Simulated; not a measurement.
# InAs: a single-point run

Aim: a sound single-point run of InAs. The structure is shown as the input types it. The cell is built on a prototype (h-MgO type) and needn't be the phase found in nature.

Program: an electronic-structure code. Level of theory: density functional or hybrid calculation with the settings of its input, plane waves (as first typed). These are calculated values, not measurements.

## Step 1: The structure to begin with

It takes space group P6_3/mmc (No. 194, hexagonal). Conventional cell: a = 4.608 Å, b = 4.608 Å, c = 5.996 Å, α = 90.00°, β = 90.00°, γ = 120.00°. In (site symmetry -6m2) has 5 As at 2.66 to 3.00 Å as nearest neighbours. Around As (site symmetry -6m2) lie 5 In at 2.66 to 3.00 Å.

The cell carries a charge of +1 e.

Structure file:

```cif
data_structure
_symmetry_space_group_name_H-M 'P 1'
_symmetry_Int_Tables_number 1
_cell_length_a 4.6076
_cell_length_b 4.6076
_cell_length_c 5.9962
_cell_angle_alpha 90.000
_cell_angle_beta 90.000
_cell_angle_gamma 120.000
_cell_volume 110.25
loop_
_atom_site_label
_atom_site_type_symbol
_atom_site_fract_x
_atom_site_fract_y
_atom_site_fract_z
_atom_site_occupancy
In1 In 0.33333 0.66667 0.25000 1
In2 In 0.66667 0.33333 0.75000 1
As1 As 0.66667 0.33333 0.25000 1
As2 As 0.33333 0.66667 0.75000 1
```

## Step 2: The calculation

input.yaml reads:

```yaml
crystal:
  lattice:
    - [4.6076318978, 0.0, 0.0]
    - [-2.3038159489, 3.9903262748, 0.0]
    - [0.0, 0.0, 5.9962437785]
  atoms:
    - { symbol: In, position: [0.3333333333, 0.6666666667, 0.25] }
    - { symbol: In, position: [0.6666666667, 0.3333333333, 0.75] }
    - { symbol: As, position: [0.6666666667, 0.3333333333, 0.25] }
    - { symbol: As, position: [0.3333333333, 0.6666666667, 0.75] }
kpoints:
  mp_grid: { grid: [6, 6, 4] }
hamiltonian:
  xc: pbesol
scf:
  occupations: { method: fermi_dirac, width: 0.02 }
  n_extra_bands: 5
  max_iter: 79
output:
  forces: true
  stress: true
  eigenvalues: true
total_charge: 1
```

Started as:

```sh
$ dft run input.yaml --threads 4 --pin off --max-ram 3686MiB --backend cpu --events-out ev --progress --plain --runs-dir out
```

What happens when this is run?

The run converged and reported no error. Convergence says nothing about whether the input makes sense.

In the input, total_charge is 1. With this charge the calculation describes a differently charged system.

The test: delete total_charge (the default then holds).

Time and hardware: the run behind this (4 atoms in its input) took 1.9 s of wall time on 4 threads (processor not recorded). The program was a development build.
